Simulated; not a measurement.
# BLYP/6-31G(d) (spherical functions) run of C4H10S (isobutyl mercaptan)

Aim: the electronic atomisation energy of C4H10S (isobutyl mercaptan) at BLYP/6-31G* (spherical functions), from 4 runs. 

Program for the calculation: unnamed code.

59 further runs of the same task are left out: 59 set aside as unsound or not needed.

### 1 The system as given

The species is C4H10S (15 atoms), meant as a singlet with charge 0. As SMILES, `CC(C)CS`. The coordinates come from a PBE0-D4/def2-TZVP relaxation. This is one conformer, not always the lowest.

Bond lengths: C1–C2 1.522 Å, C2–C3 1.522 Å, C2–C4 1.524 Å, C4–S5 1.818 Å, C1–H6 1.092 Å, C1–H7 1.095 Å, C1–H8 1.092 Å, C2–H9 1.097 Å, C3–H10 1.093 Å, C3–H11 1.095 Å, C3–H12 1.092 Å, C4–H13 1.091 Å, C4–H14 1.094 Å, S5–H15 1.341 Å. Some angles: C1–C2–C3 110.9°, C1–C2–C4 112.1°, C3–C2–C4 109.4°, C2–C4–S5 110.7°, C1–C2–H9 108.5°, C3–C2–H9 108.3°, C4–C2–H9 107.6°, C2–C1–H6 112.0°, C2–C1–H7 110.5°, C2–C1–H8 110.7°.

### 2 A single-point energy at BLYP/6-31G(d) (spherical functions)

File run.yaml:

```yaml
crystal:
  periodic: [false, false, false]
  atoms:
    - symbol: C
      position_ang: [-1.056000, -0.674500, 0.878000]
    - symbol: C
      position_ang: [0.232300, -0.022700, 0.397700]
    - symbol: C
      position_ang: [1.263900, -1.075300, 0.015900]
    - symbol: C
      position_ang: [-0.002200, 0.908500, -0.785200]
    - symbol: S
      position_ang: [-1.078400, 2.294700, -0.308900]
    - symbol: H
      position_ang: [-1.799000, 0.064600, 1.183900]
    - symbol: H
      position_ang: [-1.499300, -1.281100, 0.081800]
    - symbol: H
      position_ang: [-0.862800, -1.330600, 1.729900]
    - symbol: H
      position_ang: [0.643000, 0.580300, 1.217100]
    - symbol: H
      position_ang: [2.207500, -0.619700, -0.294600]
    - symbol: H
      position_ang: [0.900500, -1.693400, -0.811100]
    - symbol: H
      position_ang: [1.472000, -1.739200, 0.858200]
    - symbol: H
      position_ang: [0.951100, 1.311200, -1.132100]
    - symbol: H
      position_ang: [-0.465300, 0.354500, -1.606500]
    - symbol: H
      position_ang: [-0.981000, 2.972600, -1.462400]
basis:
  gaussian:
    orbitals: 6-31G_st_-spherical.json
output: {orbitals: {seedname: orbitals}}
hamiltonian:
  xc: {name: BLYP}
accuracy: high
```

The basis set 6-31G* is read from a file made from the Basis Set Exchange's data (not shown).

On the command line:

```
dft run run.yaml --threads 1 --pin off --max-ram 3480MiB --events-out events.jsonl --progress --plain --runs-dir runs
```

Standard output:

```text
Warning: RAYON_NUM_THREADS=1 ignored (pool sized by the plan → 1); use --threads N
Functional definition: BLYP
  name "BLYP"
  parameter beta = 0.0042
  parameter a = 0.04918
  parameter b = 0.132
  parameter c = 0.2533
  parameter d = 0.349
  exchange = b88_x(beta = beta)
  correlation = lyp_c(a = a, b = b, c = c, d = d)
2403 factors; integrals over basis functions are off by at most 4.1e-9 eV
mean field evaluation 1: about -15130.7087 eV, gradient 6.9e1 eV
mean field evaluation 2: about -15112.1975 eV, gradient 1.1e2 eV
mean field evaluation 4: about -15142.7933 eV, gradient 5.8e0 eV
mean field evaluation 8: about -15142.8620 eV, gradient 3.7e-1 eV
mean field evaluation 16: about -15142.8623 eV, gradient 3.1e-5 eV
mean field -15142.86233808 eV, -556.4899267239 hartree, gradient 1.4e-8 eV, S^2 0.000000; 0 other end points of the search recorded, 0 dependent functions left out
reference -15142.86239371 eV, -556.4899287679 hartree; 25, 25 occupied and 69, 69 virtual orbitals, 2403 factors
Total energy: -15142.86239371 eV, -556.4899287679 hartree
```

It took 11 s on 1 thread of Arm Neoverse V1, shared host; peak memory 0.28 GiB.

### 3 The C atom at the same level

File molecule.yaml:

```yaml
crystal:
  periodic: [false, false, false]
  atoms:
    - {symbol: C, position_ang: [0.000000, 0.000000, 0.000000]}
basis:
  gaussian: {orbitals: 6-31G_st_-spherical.json}
hamiltonian: {xc: {name: BLYP}}
magnetization: {spin_polarized: true, initial_magnetization: 2}
accuracy: high
```

The basis set 6-31G* is read from a file made from the Basis Set Exchange's data (not shown).

Run the same way, it converges to -37.82999 Eh (log not shown).

### 4 The H atom, same level

File input.yaml:

```yaml
basis:
  gaussian:
    orbitals: "6-31G*"
crystal:
  periodic: [false, false, false]
  atoms:
    - {symbol: H, position_ang: [0.000000, 0.000000, 0.000000]}
magnetization:
  spin_polarized: true
  initial_magnetization: 1
accuracy: high
hamiltonian:
  xc: {name: BLYP}
```

On the command line:

```
dft run input.yaml --threads 1 --pin off --max-ram 3480MiB --events-out events.jsonl --progress --plain --runs-dir runs
```

Standard output:

```text
Warning: RAYON_NUM_THREADS=1 ignored (pool sized by the plan → 1); use --threads N
Functional definition: BLYP
  name "BLYP"
  parameter beta = 0.0042
  parameter a = 0.04918
  parameter b = 0.132
  parameter c = 0.2533
  parameter d = 0.349
  exchange = b88_x(beta = beta)
  correlation = lyp_c(a = a, b = b, c = c, d = d)
3 factors; integrals over basis functions are off by at most 5.4e-10 eV
mean field evaluation 1: about -13.4819 eV, gradient 3.0e-1 eV
mean field evaluation 2: about -13.4827 eV, gradient 2.5e-2 eV
mean field evaluation 4: about -13.4818 eV, gradient 4.7e-6 eV
mean field evaluation 8: about -13.4818 eV, gradient 4.2e-8 eV
mean field -13.48175429 eV, -0.4954453319 hartree, gradient 4.2e-8 eV, S^2 0.750000; 0 other end points of the search recorded, 0 dependent functions left out
reference -13.48177882 eV, -0.4954462333 hartree; 1, 0 occupied and 1, 2 virtual orbitals, 3 factors
Total energy: -13.48177882 eV, -0.4954462333 hartree
```

Wall time 0.1 s (1 thread of Arm Neoverse V1, shared host).

### 5 The S atom, same level

File run.yaml:

```yaml
crystal:
  periodic: [false, false, false]
  atoms:
    - symbol: S
      position_ang: [0.000000, 0.000000, 0.000000]
basis:
  gaussian:
    orbitals: 6-31G_st_-spherical.json
hamiltonian:
  xc: {name: BLYP}
magnetization:
  spin_polarized: true
  initial_magnetization: 2
accuracy: high
```

The basis set 6-31G* is read from a file made from the Basis Set Exchange's data (not shown).

On the command line:

```
dft run run.yaml --threads 1 --pin off --max-ram 3480MiB --events-out events.jsonl --progress --plain --runs-dir runs
```

Standard output:

```text
Warning: RAYON_NUM_THREADS=1 ignored (pool sized by the plan → 1); use --threads N
Functional definition: BLYP
  name "BLYP"
  parameter beta = 0.0042
  parameter a = 0.04918
  parameter b = 0.132
  parameter c = 0.2533
  parameter d = 0.349
  exchange = b88_x(beta = beta)
  correlation = lyp_c(a = a, b = b, c = c, d = d)
140 factors; integrals over basis functions are off by at most 2.9e-9 eV
mean field evaluation 1: about -10832.2836 eV, gradient 3.8e0 eV
mean field evaluation 2: about -10832.3522 eV, gradient 2.5e0 eV
mean field evaluation 4: about -10832.3987 eV, gradient 2.4e-1 eV
mean field evaluation 8: about -10832.3981 eV, gradient 8.4e-4 eV
mean field evaluation 16: about -10832.3982 eV, gradient 7.5e-2 eV
mean field evaluation 32: about -10832.3981 eV, gradient 1.9e-8 eV
mean field -10832.39811676 eV, -398.0832883277 hartree, gradient 1.9e-8 eV, S^2 2.001770; 4 other end points of the search recorded, 0 dependent functions left out
reference -10832.39814706 eV, -398.0832894413 hartree; 9, 7 occupied and 9, 11 virtual orbitals, 140 factors
Total energy: -10832.39814706 eV, -398.0832894413 hartree
```

Wall time 1.2 s (1 thread of Arm Neoverse V1, shared host).

### 6 What came out

At BLYP/6-31G* (spherical functions):

```
                     quantity          value
       molecule: total energy  -556.48993 Eh
        molecule: HOMO energy       -5.08 eV
        molecule: LUMO energy        0.25 eV
      molecule: HOMO–LUMO gap        5.33 eV
         C atom: total energy   -37.82999 Eh
                 C atom: ⟨S²⟩          2.002
         H atom: total energy    -0.49545 Eh
                 H atom: ⟨S²⟩          0.750
         S atom: total energy  -398.08329 Eh
                 S atom: ⟨S²⟩          2.002
electronic atomisation energy      58.021 eV
```

Taking the molecule apart into free atoms costs 58.02 eV (5598 kJ/mol), before zero-point energy and without spin-orbit coupling.
